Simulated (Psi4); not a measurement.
# CCSD(T)/def2-SVP (core potential, ints tolerance 1e-06, sweep point 3) run of AgCl (silver chloride)

What is the vertical ionisation energy of AgCl (silver chloride) at CCSD(T)/def2-SVP (core potential, ints tolerance 1e-06, sweep point 3)? 

Program for the calculation: Psi4 1.11.

4 further runs of the same task are left out: 4 set aside as unsound or not needed.

## Step 1: The molecule

The species is AgCl (2 atoms), meant as a singlet with charge 0. As SMILES, `[Cl][Ag]`. Geometry: relaxed at PBE0-D4/def2-TZVP.

Bond lengths: Cl1–Ag2 2.286 Å.

## Step 2: A single-point energy at CCSD(T)/def2-SVP (core potential, ints tolerance 1e-06, sweep point 3)

Input file input.in:

```
memory 1600 MB

molecule m {
  Cl     0.987600    -0.377500     0.491000
  Ag    -0.958100     0.317400    -0.487000
  symmetry c1
}

set {
  basis           def2-SVP
  puream          true
  scf_type        direct
  num_frozen_docc 5
  ints_tolerance  1e-06
  maxiter         60
}

e, wfn = energy("ccsd(t)", return_wfn=True)
```

Started as:

```
$ psi4 input.in input.out -n 1
```

input.out:

```text
[...]
    !!!  WARNING: ECP capability is in beta. Please check occupations closely.  !!!
[...]
  Running in c1 symmetry.
[...]
  Nuclear repulsion =   74.774855593953035
[...]
  Multiplicity = 1
[...]
  Nalpha       = 18
  Nbeta        = 18
[...]
    Number of basis functions: 49
[...]
   @DF-RHF iter   1:  -605.42380046266101   -5.32237e-01   5.45485e-03 ADIIS/DIIS
[...]
   @RHF iter  18:  -605.48020507927163   -9.09495e-13   6.07047e-09 DIIS
[...]
    Orbital Energies [Eh]
    ---------------------
    Doubly Occupied:
       1A   -104.695079     2A    -10.456122     3A     -7.930503
       4A     -7.928749     5A     -7.928749     6A     -4.375482
       7A     -2.827962     8A     -2.824990     9A     -2.824990
      10A     -0.975011    11A     -0.568586    12A     -0.563115
      13A     -0.563115    14A     -0.554398    15A     -0.554398
      16A     -0.382876    17A     -0.371432    18A     -0.371432
[...]
  @RHF Final Energy:  -605.48020507927163
   => Energetics <=
    Nuclear Repulsion Energy =             74.7748555939530348
    One-Electron Energy =               -1047.1161447841384415
    Two-Electron Energy =                 366.8610841109137937
    Total Energy =                       -605.4802050792716273
[...]
 Multipole Moments:
 ------------------------------------------------------------------------------------
     Multipole            Electronic (a.u.)      Nuclear  (a.u.)        Total (a.u.)
 ------------------------------------------------------------------------------------
 L = 1.  Multiply by 2.5417464519 to convert [e a0] to [Debye]
 Dipole X            :         -0.0000000           -0.0000000           -0.0000000
 Dipole Y            :         -0.0000000            0.0000000           -0.0000000
 Dipole Z            :        -37.7609592           35.1047150           -2.6562442
 Magnitude           :                                                    2.6562442
[...]
      * MP2 total energy                      = -605.938172394810294
[...]
      * CCSD total energy                     = -605.936731525721939
[...]
      * CCSD(T) total energy                  = -605.948576685205126
[...]
```

It took 7.2 s on 1 thread of Intel Xeon 6975P-C (Granite Rapids), shared host; peak memory 0.23 GiB.

## Step 3: The doublet cation, same level

Input file agcl.inp:

```
memory 1600 mb

molecule {
  1 2
  Cl     0.987600    -0.377500     0.491000
  Ag    -0.958100     0.317400    -0.487000
  units angstrom
  symmetry c1
}

set reference uhf
set puream true
set scf_type direct
set num_frozen_docc 5
set ints_tolerance 1e-06
set maxiter 150

energy("ccsd(t)/def2-SVP")
print_variables()
```

Started as:

```
$ psi4 -i agcl.inp -o agcl.out -n 1
```

agcl.out:

```text
[...]
    !!!  WARNING: ECP capability is in beta. Please check occupations closely.  !!!
[...]
  Running in c1 symmetry.
[...]
  Nuclear repulsion =   74.774855593953035
[...]
  Multiplicity = 2
[...]
  Nalpha       = 18
  Nbeta        = 17
[...]
    Number of basis functions: 49
[...]
   @DF-UHF iter   1:  -605.06749136208305   -1.75928e-01   5.96744e-03 DIIS/ADIIS
[...]
   @UHF iter  24:  -605.14349224586636   -3.18323e-12   9.61034e-09 DIIS
[...]
   @S^2 Observed:                7.634864155E-01
[...]
    Orbital Energies [Eh]
    ---------------------
    Alpha Occupied:
       1A   -105.067262     2A    -10.828837     3A     -8.320282
       4A     -8.296323     5A     -8.296323     6A     -4.642168
       7A     -3.104210     8A     -3.090521     9A     -3.090521
      10A     -1.358017    11A     -0.885694    12A     -0.836472
      13A     -0.836472    14A     -0.818859    15A     -0.818859
      16A     -0.744949    17A     -0.705379    18A     -0.705379
    Alpha Virtual:
      19A     -0.202587    20A     -0.106244    21A     -0.106244
      22A     -0.061724    23A      0.007283    24A      0.234971
      25A      0.234971    26A      0.263964    27A      0.346115
[...]
  @UHF Final Energy:  -605.14349224586636
   => Energetics <=
    Nuclear Repulsion Energy =             74.7748555939530348
    One-Electron Energy =               -1036.0254302358407585
    Two-Electron Energy =                 356.1070823960213261
    Total Energy =                       -605.1434922458663550
  UHF NO Occupations:
  HONO-2 :   16  A 1.9982855
  HONO-1 :   17  A 1.9951661
[...]
 Multipole Moments:
 ------------------------------------------------------------------------------------
     Multipole            Electronic (a.u.)      Nuclear  (a.u.)        Total (a.u.)
 ------------------------------------------------------------------------------------
 L = 1.  Multiply by 2.5417464519 to convert [e a0] to [Debye]
 Dipole X            :         -0.0000000           -0.0000000           -0.0000000
 Dipole Y            :          0.0000000            0.0000000            0.0000000
 Dipole Z            :        -35.8375831           35.1047150           -0.7328682
 Magnitude           :                                                    0.7328682
[...]
      * MP2 total energy                      = -605.562840511741456
[...]
      * CCSD total energy                     = -605.569511090587980
[...]
      * CCSD(T) total energy                     = -605.579567455702545
[...]
```

Run time: 13 s. Hardware: 1 thread of Intel Xeon 6975P-C (Granite Rapids), shared host; peak memory 0.23 GiB.

## Step 4: Results

Level: CCSD(T)/def2-SVP (core potential, ints tolerance 1e-06, sweep point 3), 5 core orbitals frozen.

| quantity | value |
| --- | --- |
| singlet AgCl: total energy | -605.94858 Eh |
| singlet AgCl: HOMO energy (Hartree–Fock orbitals) | -10.11 eV |
| singlet AgCl: LUMO energy (Hartree–Fock orbitals) | -0.42 eV |
| singlet AgCl: HOMO–LUMO gap (Hartree–Fock orbitals) | 9.69 eV |
| singlet AgCl: correlation energy (5 core orbitals frozen) | -468.4 mEh |
| singlet AgCl: (T) correction | -11.85 mEh |
| singlet AgCl: T1 diagnostic | 0.019 |
| doublet cation: total energy | -605.57957 Eh |
| doublet cation: HOMO energy (Hartree–Fock orbitals) (highest over α and β) | -18.69 eV |
| doublet cation: LUMO energy (Hartree–Fock orbitals) (lowest over α and β) | -8.17 eV |
| doublet cation: correlation energy (5 core orbitals frozen) | -436.1 mEh |
| doublet cation: (T) correction | -10.06 mEh |
| doublet cation: ⟨S²⟩ of the reference determinant | 0.763 |
| doublet cation: T1 diagnostic | 0.031 |
| vertical ionisation energy (to the doublet cation) | 10.041 eV |

In words: Removing an electron at fixed nuclei costs 10.04 eV (232 kcal/mol). The triples (singlet AgCl) make up 2.5 % of the correlation energy. The triples (doublet cation) make up 2.3 % of the correlation energy.
